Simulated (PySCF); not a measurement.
# C4H6O4S: a tour of settings, part 2 of 2

PySCF 2.14.0. Atoms count from 0.

### 5 Spin-spin couplings: KT2/def2-SVPD

The job: settings as JSON, then the geometry in Å.

```
{"job": {"kind": "j", "xc": "KT2", "basis": "def2-SVPD"}, "charge": 0, "multiplicity": 1}
C      2.449641    -0.056820     0.370474
C      1.567139    -0.706305    -0.379427
C      0.241995    -0.226502    -0.787783
O     -0.405920    -0.831994    -1.625706
C     -0.370397     0.950287    -0.100698
S     -1.771183     0.122515     0.748662
O     -2.440012     1.051549     1.590926
O     -1.259415    -1.084192     1.314711
O     -2.713005    -0.192379    -0.477412
H      2.281550     0.931263     0.764866
H      3.400963    -0.501751     0.609096
H      1.800330    -1.685665    -0.775837
H      0.245233     1.429717     0.646938
H     -0.817317     1.665561    -0.782408
H     -2.214015    -0.706261    -1.138313
```

Method: KT2/def2-SVPD indirect spin-spin coupling, non-relativistic, gas phase.

The log of the run:

```text
coarse grid: 14032 points
cycle   1  E = -864.0932548018  dE =  2.210e+00  |g| = 1.520e+00  |ddm| = 7.141e+00
cycle   2  E = -861.6247615765  dE =  2.468e+00  |g| = 3.732e+00  |ddm| = 7.336e+00
cycle   3  E = -864.4732517124  dE = -2.848e+00  |g| = 5.491e-01  |ddm| = 6.484e+00
cycle   4  E = -864.5264886878  dE = -5.324e-02  |g| = 3.094e-01  |ddm| = 1.356e+00
cycle   5  E = -864.5409812322  dE = -1.449e-02  |g| = 1.597e-01  |ddm| = 5.358e-01
cycle   6  E = -864.5467618005  dE = -5.781e-03  |g| = 4.061e-02  |ddm| = 2.720e-01
cycle   7  E = -864.5471326572  dE = -3.709e-04  |g| = 1.302e-02  |ddm| = 7.523e-02
cycle   8  E = -864.5471657887  dE = -3.313e-05  |g| = 3.764e-03  |ddm| = 1.906e-02
cycle   9  E = -864.5471688404  dE = -3.052e-06  |g| = 1.192e-03  |ddm| = 7.805e-03
final grid: 133648 points
cycle  10  E = -864.7534789099  dE = -1.830e-04  |g| = 2.277e-02  |ddm| = 3.230e-01
cycle  11  E = -864.7533026186  dE =  1.763e-04  |g| = 3.762e-02  |ddm| = 7.743e-02
cycle  12  E = -864.7535756953  dE = -2.731e-04  |g| = 7.247e-03  |ddm| = 5.055e-02
cycle  13  E = -864.7535870306  dE = -1.134e-05  |g| = 1.374e-03  |ddm| = 1.108e-02
cycle  14  E = -864.7535873703  dE = -3.397e-07  |g| = 5.498e-04  |ddm| = 2.683e-03
cycle  15  E = -864.7535874285  dE = -5.822e-08  |g| = 1.746e-04  |ddm| = 8.429e-04
cycle  16  E = -864.7535874346  dE = -6.075e-09  |g| = 6.458e-05  |ddm| = 3.444e-04
cycle  17  E = -864.7535874354  dE = -7.756e-10  |g| = 2.539e-05  |ddm| = 1.170e-04
converged SCF energy = -864.7535874354

Indirect spin-spin couplings (Hz)
  i      j    bonds     total        FC       PSO       DSO        SD
  0 C    9 H    1    202.366   201.880    -0.185     0.671         -
  0 C   10 H    1    212.276   211.853    -0.161     0.584         -
  0 C   11 H    2     -5.736    -4.096    -1.149    -0.491         -
  0 C   12 H    4      0.709     0.709    -0.365     0.364         -
  0 C   13 H    4      0.503     0.588     0.111    -0.196         -
  0 C   14 H    6     -0.195    -0.089     0.086    -0.191         -
  1 C    9 H    2     -9.277    -7.494    -1.340    -0.443         -
  1 C   10 H    2     -6.362    -4.664    -1.244    -0.454         -
  1 C   11 H    1    208.327   207.476    -0.122     0.972         -
  1 C   12 H    3     -0.261    -0.182    -0.260     0.181         -
  1 C   13 H    3      1.855     1.953     0.183    -0.281         -
  1 C   14 H    5      0.304     0.347     0.030    -0.073         -
  2 C    9 H    3      9.630     9.581    -0.127     0.176         -
  2 C   10 H    3     18.672    18.789     0.208    -0.325         -
  2 C   11 H    2     -2.089    -1.628    -0.511     0.050         -
  2 C   12 H    2     -5.520    -5.219    -0.468     0.167         -
  2 C   13 H    2     -7.649    -7.564    -0.249     0.164         -
  3 O    9 H    4      2.222     2.232    -0.190     0.180         -
  3 O   10 H    4      1.789     1.809    -0.206     0.186         -
  3 O   11 H    3     -2.094    -2.316     0.265    -0.043         -
  3 O   12 H    3     -2.667    -3.496     0.544     0.286         -
  3 O   13 H    3     -2.896    -3.185     0.293    -0.004         -
  3 O   14 H    5      3.387     3.631     0.464    -0.707         -
  4 C    9 H    4      0.463     0.300    -0.233     0.397         -
  4 C   10 H    4     -0.497    -0.446     0.179    -0.230         -
  4 C   11 H    3      3.998     4.109     0.237    -0.349         -
  4 C   12 H    1    191.416   189.885     0.282     1.250         -
  4 C   13 H    1    190.626   189.109     0.274     1.243         -
  4 C   14 H    3     -0.936    -0.829    -0.326     0.218         -
  5 S   12 H    2     -1.887    -1.959    -0.004     0.076         -
  5 S   13 H    2     -3.327    -3.395    -0.016     0.084         -
  5 S   14 H    2     -1.498    -1.178    -0.310    -0.010         -
  6 O   12 H    3      0.481     0.348     0.143    -0.011         -
  6 O   13 H    3      0.380     0.269     0.067     0.044         -
  6 O   14 H    3     -1.613    -2.436     0.260     0.563         -
  7 O   12 H    3      0.435     0.242     0.127     0.066         -
  7 O   13 H    3     -1.146    -1.595     0.083     0.367         -
  7 O   14 H    3      0.429     0.402     0.000     0.027         -
  8 O   12 H    3     -0.285    -0.517    -0.066     0.298         -
  8 O   13 H    3      0.309     0.418     0.015    -0.124         -
  8 O   14 H    1    -94.723   -87.607    -6.394    -0.721         -
  9 H   10 H    2     -6.074    -5.303     2.559    -3.330         -
  9 H   11 H    3     16.005    17.374     1.723    -3.092         -
  9 H   12 H    5      0.369    -0.718    -2.531     3.618         -
  9 H   13 H    5     -0.184    -0.232     0.180    -0.133         -
  9 H   14 H    7     -0.204     0.056     0.501    -0.760         -
 10 H   11 H    3      9.811    10.134     0.179    -0.501         -
 10 H   12 H    5     -0.295    -0.123     0.524    -0.696         -
 10 H   13 H    5     -0.573    -0.223     0.915    -1.265         -
 10 H   14 H    7     -0.170     0.090     0.561    -0.820         -
 11 H   13 H    4     -0.250     0.221     1.188    -1.659         -
 12 H   13 H    2    -12.432   -12.421     1.662    -1.673         -
 12 H   14 H    4     -0.598     0.160     1.102    -1.860         -
```

Wall time 50 s (1 thread of Intel Xeon Platinum 8488C, shared host); peak memory 0.82 GiB.

This basis has no tight s functions, so the Fermi-contact terms are rough.

A choice of the couplings up to four bonds, sorted by the number of bonds, with means over like pairs; isotopes 13C, 1H, 17O, 33S:

```
   pair  bonds  J (Hz)  Fermi contact (Hz)  dihedral (°)
 C0–H10      1   212.3               211.9             –
 C1–H11      1   208.3               207.5             –
  C0–H9      1   202.4               201.9             –
 C4–H12      1   191.0               189.5             –
 O8–H14      1   -94.7               -87.6             –
H12–H13      2   -12.4               -12.4             –
  C1–H9      2    -9.3                -7.5             –
 C2–H12      2    -6.6                -6.4             –
 C1–H10      2    -6.4                -4.7             –
 H9–H10      2    -6.1                -5.3             –
 C0–H11      2    -5.7                -4.1             –
 S5–H12      2    -2.6                -2.7             –
 C2–H11      2    -2.1                -1.6             –
 S5–H14      2    -1.5                -1.2             –
 C2–H10      3    18.7                18.8          -180
 H9–H11      3    16.0                17.4           178
H10–H11      3     9.8                10.1            -1
  C2–H9      3     9.6                 9.6            -1
 C4–H11      3     4.0                 4.1           166
 O3–H12      3    -2.8                -3.3             –
 O3–H11      3    -2.1                -2.3            -9
  O3–H9      4     2.2                 2.2             –
 O3–H10      4     1.8                 1.8             –
```

The spin-dipole term was not solved, so all couplings lack that part.

The response was solved for the nuclei of H alone, so couplings that need other nuclei can be missing.

Quadrupole couplings from the field gradients of the same density:

```
atom  isotope  eQq/h (MHz)     η
  O3      17O         10.5  0.25
  S5      33S       -8.882  0.56
  O8      17O       -8.777  1.00
  O6      17O       -7.540  0.16
  O7      17O       -7.351  0.07
```

Joined with the shifts from before (OLYP/pcSseg-1, unscaled), the couplings predict the line list below for 500 MHz.

1H NMR δ 8.68 (br s, 1H), 6.73 (dd, J = 16.0, 9.8 Hz, 1H), 6.59 (dd, J = 9.8, 6.1 Hz, 1H), 6.44 (dd, J = 16.0, 6.1 Hz, 1H), 4.16 (s, 2H).

### 6 Excited states and response: LC-wPBE/def2-SVPD

Settings changed since step 5:

```diff
@@ -1,2 +1,2 @@
-{"job": {"kind": "j", "xc": "KT2", "basis": "def2-SVPD"}, "charge": 0, "multiplicity": 1}
+{"job": {"kind": "uv", "xc": "LC-wPBE", "basis": "def2-SVPD", "nstates": 1, "ntriplets": 0, "tda": true, "scf": {"level_shift": 0.3, "guess": "huckel"}}, "charge": 0, "multiplicity": 1}
 C      2.449641    -0.056820     0.370474
```

With the program's defaults for keys left out, this is: TDA LC-wPBE/def2-SVPD, vertical, gas phase, core orbitals frozen in the response.

The log of the run:

```text
final grid: 133648 points
cycle   1  E = -852.7130250256  dE = -2.656e+00  |g| = 2.818e+00  |ddm| = 8.339e+00
cycle   2  E = -853.3715332942  dE = -6.585e-01  |g| = 2.191e+00  |ddm| = 6.272e+00
cycle   3  E = -854.1557998036  dE = -7.843e-01  |g| = 4.562e-01  |ddm| = 1.921e+00
cycle   4  E = -854.2025827563  dE = -4.678e-02  |g| = 1.030e-01  |ddm| = 6.647e-01
cycle   5  E = -854.2061989206  dE = -3.616e-03  |g| = 3.626e-02  |ddm| = 2.528e-01
cycle   6  E = -854.2067841538  dE = -5.852e-04  |g| = 1.634e-02  |ddm| = 1.045e-01
cycle   7  E = -854.2069333521  dE = -1.492e-04  |g| = 6.270e-03  |ddm| = 6.171e-02
cycle   8  E = -854.2069701928  dE = -3.684e-05  |g| = 2.900e-03  |ddm| = 3.700e-02
cycle   9  E = -854.2069781696  dE = -7.977e-06  |g| = 1.454e-03  |ddm| = 1.610e-02
cycle  10  E = -854.2069804039  dE = -2.234e-06  |g| = 7.772e-04  |ddm| = 7.886e-03
cycle  11  E = -854.2069810178  dE = -6.139e-07  |g| = 4.183e-04  |ddm| = 3.549e-03
cycle  12  E = -854.2069813080  dE = -2.902e-07  |g| = 2.521e-04  |ddm| = 2.183e-03
cycle  13  E = -854.2069814195  dE = -1.114e-07  |g| = 1.348e-04  |ddm| = 1.389e-03
cycle  14  E = -854.2069814552  dE = -3.572e-08  |g| = 7.414e-05  |ddm| = 7.633e-04
cycle  15  E = -854.2069814659  dE = -1.073e-08  |g| = 4.178e-05  |ddm| = 4.136e-04
cycle  16  E = -854.2069814691  dE = -3.229e-09  |g| = 2.232e-05  |ddm| = 2.340e-04
cycle  17  E = -854.2069814700  dE = -8.454e-10  |g| = 1.087e-05  |ddm| = 1.204e-04
level shift removed, Fock matrix diagonalised once more
converged SCF energy = -854.2069814700

Static polarisability (au): isotropic 78.394, principal 62.612 76.933 95.635

Singlet excitations
state   eV       nm        f      main configurations
  1   4.1431    299.3   0.00241   H->L 0.81
```

It took 78 s on 1 thread of Intel Xeon Platinum 8488C, shared host; peak memory 1.1 GiB.

Frontier orbitals and where they lie:

```
orbital      eV                      atoms
 HOMO−3  -12.35  O7 30 %, O6 18 %, C4 17 %
 HOMO−2  -11.96  O7 32 %, O6 29 %, O8 10 %
 HOMO−1  -11.89  C1 27 %, C0 26 %, O3 13 %
   HOMO  -11.44  O3 47 %, C4 11 %, C2 11 %
   LUMO   -0.58  C2 26 %, C0 22 %, O3 22 %
 LUMO+1    1.83  S5 25 %, C0 14 %, H12 8 %
 LUMO+2    2.23    S5 36 %, O8 9 %, C0 8 %
```

With each of the 1 states as a Gaussian band of 0.4 eV half-width at 1/e, the curve within the window shown has maxima at 299 nm (ε 98) L/(mol cm). Beyond the last state computed it falls off for lack of states. The curve at chosen wavelengths:

| nm | ε (L/mol/cm) |
| --- | --- |
| 279 | 56 |
| 282 | 65 |
| 285 | 75 |
| 287 | 80 |
| 290 | 88 |
| 293 | 93 |
| 296 | 96 |
| 299 | 98 |
| 301 | 97 |
| 304 | 95 |
| 307 | 91 |
| 310 | 86 |
| 313 | 79 |
| 315 | 75 |
| 318 | 67 |
| 321 | 60 |
| 324 | 52 |
| 327 | 45 |
| 329 | 40 |
| 332 | 34 |
| 335 | 29 |
| 338 | 24 |
| 341 | 19 |
| 343 | 17 |
| 346 | 14 |
| 349 | 11 |

Ground-state properties from the same run:

```
           property  computed
  dipole moment (D)      5.62
polarisability (Å³)     11.62
 HOMO–LUMO gap (eV)     10.86
      −ε(HOMO) (eV)     11.44
```

### 7 Run by run: NMR shifts

Shifts (ppm) of some atoms, chosen among heavy atoms and hydrogens apart, means over like atoms, with basis size and wall time:

```
          run     C2     C0   H14   H12     O3     O6     O8  functions  time
OLYP/pcSseg-1  191.0  134.6  8.68  4.16  589.3  250.2  201.4        190  43 s
PBE0/pcSseg-0  216.1  150.8  6.78  4.95  684.4  256.3  192.7         97  11 s
   KT2/6-31G*  172.3  120.1  7.59  3.79  488.2  205.4  171.5        142  29 s
```

### 8 Outcome

This closing draws on all 2 parts.

```
                                                               quantity                             value
                                 13C shifts against TMS (OLYP/pcSseg-1)     191.0, 141.6, 134.6, 60.6 ppm
 1H shifts against TMS (OLYP/pcSseg-1, means over atoms taken as alike)  8.68, 6.73, 6.59, 6.44, 4.16 ppm
17O shifts against H2O (OLYP/pcSseg-1, means over atoms taken as alike)           589.3, 250.2, 201.4 ppm
                                        shieldings of S (OLYP/pcSseg-1)                      S5 216.3 ppm
                          largest coupling of the table (KT2/def2-SVPD)          1J(C,H) C0–H10, 212.3 Hz
                                     lowest singlet (LC-wPBE/def2-SVPD)       4.14 eV (299 nm), f = 0.002
                                               range of the shift of O3                488.2 to 684.4 ppm
```

In words: Single values in the summary come from the first run of each kind that ended normally (OLYP/pcSseg-1; KT2/def2-SVPD; LC-wPBE/def2-SVPD), which need not be the best level. The most deshielded carbon is C2 (ketone carbonyl carbon), at 191.0 ppm: low-lying n→π* states of the double bond to the heteroatom give a large paramagnetic term (-263 ppm). At OLYP/pcSseg-1: The largest span, 1109 ppm, is at O3, where the paramagnetic term is -657 ppm. Of the pairs tabulated at KT2/def2-SVPD, C0–H10 couples most strongly (212.3 Hz; Fermi contact 211.9 Hz). Couplings across rotatable bonds belong to this one conformer; where others are populated, the observed values are averages. The first singlet state (HOMO→LUMO 0.81) lies at 4.14 eV and is weak. Among the atoms with a shift in every run: Across the 3 runs the shift of O3 moves most, between 488.2 (KT2/6-31G*) and 684.4 ppm (PBE0/pcSseg-0). Couplings from bases without tight functions are rough.
